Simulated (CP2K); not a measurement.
# CH4BGa (SMILES [BH]1[CH2][GaH]1) at GFN1-xTB

Aim: the vertical singlet–triplet gap of CH4BGa at GFN1-xTB, from 2 runs. 

The calculation is run with CP2K 2026.2.

1 further run of the same task is left out (it didn't finish).

**1. The system as given**

CH4BGa: 7 atoms, total charge 0, spin state singlet. SMILES: `[BH]1[CH2][GaH]1`. The shape comes from a force field and isn't a relaxed structure.

Bond lengths: B1–C2 1.564 Å, B1–Ga3 1.777 Å, C2–Ga3 1.852 Å, B1–H4 1.178 Å, C2–H5 1.092 Å, C2–H6 1.127 Å, Ga3–H7 1.764 Å. Some angles: B1–C2–Ga3 62.0°, C2–B1–Ga3 67.0°, B1–Ga3–C2 51.0°, B1–C2–H5 110.6°, B1–C2–H6 110.6°, Ga3–C2–H5 172.5°, Ga3–C2–H6 74.2°, C2–B1–H4 145.6°, Ga3–B1–H4 122.7°, B1–Ga3–H7 63.4°.

**2. The energy at GFN1-xTB**

Contents of qs.inp:

```
&GLOBAL
  PROJECT qs
  RUN_TYPE ENERGY
  PRINT_LEVEL MEDIUM
&END GLOBAL

&FORCE_EVAL
  METHOD QUICKSTEP
  &DFT
    CHARGE 0
    MULTIPLICITY 1
    &QS
      METHOD XTB
      EPS_DEFAULT 1.0E-10
      &XTB
        GFN_TYPE 1
        CHECK_ATOMIC_CHARGES F
      &END XTB
    &END QS
    &POISSON
      PERIODIC NONE
      POISSON_SOLVER ANALYTIC
    &END POISSON
    &SCF
      SCF_GUESS ATOMIC
      EPS_SCF 1.0E-06
      MAX_SCF 50
      &OT ON
        MINIMIZER DIIS
        PRECONDITIONER FULL_ALL
      &END OT
      &OUTER_SCF
        EPS_SCF 1.0E-06
        MAX_SCF 10
      &END OUTER_SCF
    &END SCF
    &PRINT
      &MOMENTS
        PERIODIC F
        REFERENCE COM
        MAX_MOMENT 1
      &END MOMENTS
      &MO_CUBES
        NLUMO 5
        NHOMO -1
        WRITE_CUBE F
      &END MO_CUBES
      &HIRSHFELD OFF
      &END HIRSHFELD
    &END PRINT
  &END DFT
  &SUBSYS
    &CELL
      ABC [angstrom] 12.6 12.9 12.8
      PERIODIC NONE
    &END CELL
    &COORD
      B     -0.633000    -0.330700    -0.458700
      C      0.204700     0.327600     0.685900
      Ga     1.078700    -0.119300    -0.885000
      H     -1.505800    -0.178300    -1.234600
      H     -0.430300     0.553500     1.545000
      H      0.689900     1.278300     0.324600
      H      0.657000    -1.599100    -0.022800
    &END COORD
    &TOPOLOGY
      &CENTER_COORDINATES
      &END CENTER_COORDINATES
    &END TOPOLOGY
  &END SUBSYS
&END FORCE_EVAL
```

On the command line:

```console
OMP_NUM_THREADS=1 cp2k.psmp qs.inp > qs.out
```

The log of the run:

```text
CP2K| version string:                                       CP2K version 2026.2
[...]
 GLOBAL| Method name                                                        CP2K
[...]
 GLOBAL| Run type                                                         ENERGY
[...]
                             - Atoms:                                          7
[...]
                             - Spherical basis functions:                     25
[...]
 Number of electrons:                                                         14
[...]
     1 OT DIIS     0.15E+00    0.0     0.07706543        -6.6714121195 -6.67E+00
[...]
    12 OT DIIS     0.15E+00    0.0     0.00000056        -6.7129188484 -2.03E-10
  *** SCF run converged in    12 steps ***
[...]
 TB_DIPOLE| Moment [Debye]         -0.26895379       0.16184112      -2.30635268
 TB_DIPOLE| Derivative [a.u.]       0.00000000       0.00000000       0.00000000
[...]
 ENERGY| Total FORCE_EVAL ( QS ) energy [hartree]             -6.712918848408356
[...]
```

Wall time 0.44 s (1 thread of Arm Neoverse V1, shared host).

**3. The triplet, same level**

Contents of job.inp:

```
&FORCE_EVAL
  METHOD QS
  &DFT
    CHARGE 0
    MULTIPLICITY 3
    SPIN_POLARIZED T
    ! Quickstep
    &QS
      METHOD XTB
      EPS_DEFAULT 1.0E-10
      &XTB
        GFN_TYPE 1
        CHECK_ATOMIC_CHARGES F
      &END XTB
    &END QS
    &POISSON
      PERIODIC NONE
      POISSON_SOLVER ANALYTIC
    &END POISSON
    ! self-consistent field
    &SCF
      SCF_GUESS ATOMIC
      EPS_SCF 1.0E-06
      MAX_SCF 100
      ADDED_MOS 8
      &DIAGONALIZATION
        ALGORITHM STANDARD
      &END DIAGONALIZATION
      &MIXING
        METHOD DIRECT_P_MIXING
        ALPHA 0.4
      &END MIXING
    &END SCF
    ! extra output
    &PRINT
      &MOMENTS
        PERIODIC F
        REFERENCE COM
        MAX_MOMENT 1
      &END MOMENTS
      &MO ON
        ENERGIES T
        OCCUPATION_NUMBERS T
        NDIGITS 6
        &EACH
          QS_SCF 0
        &END EACH
        ADD_LAST NUMERIC
      &END MO
      &HIRSHFELD OFF
      &END HIRSHFELD
    &END PRINT
  &END DFT
  &SUBSYS
    ! box in angstrom
    &CELL
      ABC [angstrom] 12.6 12.9 12.8
      PERIODIC NONE
    &END CELL
    &COORD
      B     -0.633000    -0.330700    -0.458700
      C      0.204700     0.327600     0.685900
      Ga     1.078700    -0.119300    -0.885000
      H     -1.505800    -0.178300    -1.234600
      H     -0.430300     0.553500     1.545000
      H      0.689900     1.278300     0.324600
      H      0.657000    -1.599100    -0.022800
    &END COORD
    &TOPOLOGY
      &CENTER_COORDINATES
      &END CENTER_COORDINATES
    &END TOPOLOGY
  &END SUBSYS
&END FORCE_EVAL
&GLOBAL
  PROJECT job
  RUN_TYPE ENERGY
  PRINT_LEVEL MEDIUM
&END GLOBAL
```

On the command line:

```console
OMP_NUM_THREADS=1 cp2k.psmp job.inp > job.out
```

The log of the run:

```text
CP2K| version string:                                       CP2K version 2026.2
[...]
 GLOBAL| Method name                                                        CP2K
[...]
 GLOBAL| Run type                                                         ENERGY
[...]
                             - Atoms:                                          7
[...]
                             - Spherical basis functions:                     25
[...]
 Number of electrons:                                                          8
[...]
     1 P_Mix/Diag. 0.40E+00    0.0     0.05408983        -6.6476112933 -6.65E+00
[...]
    10 DIIS/Diag.  0.52E-06    0.0     0.00000069        -6.6498488597 -6.89E-12
  *** SCF run converged in    10 steps ***
[...]
 TB_DIPOLE| Moment [Debye]         -0.09952141       0.39808427      -0.43976160
 TB_DIPOLE| Derivative [a.u.]       0.00000000       0.00000000       0.00000000
[...]
 ENERGY| Total FORCE_EVAL ( QS ) energy [hartree]             -6.649848859709583
[...]
```

It took 0.34 s on 1 thread of Arm Neoverse V1, shared host.

**4. What came out**

At GFN1-xTB:

| quantity | value |
| --- | --- |
| singlet: total energy | -6.71292 Eh |
| singlet: dipole moment (from atomic charges alone) | 2.33 D |
| singlet: HOMO energy | -8.86 eV |
| singlet: dispersion energy | -4.09 kJ/mol |
| triplet: total energy | -6.64985 Eh |
| triplet: dipole moment (from atomic charges alone) | 0.60 D |
| triplet: HOMO energy (highest over α and β) | -7.54 eV |
| triplet: dispersion energy | -4.09 kJ/mol |
| vertical energy of the triplet above the singlet | 1.716 eV |

The method runs without spin polarisation, so open shells lack the exchange term that lowers high spin: such gaps come out too high and can have the wrong sign. At this shape the triplet lies 1.72 eV (40 kcal/mol) above the singlet. The dipole (singlet) comes from point charges on the atoms alone, without atomic dipoles, so it is partial. The dipole (triplet) comes from point charges on the atoms alone, without atomic dipoles, so it is partial.
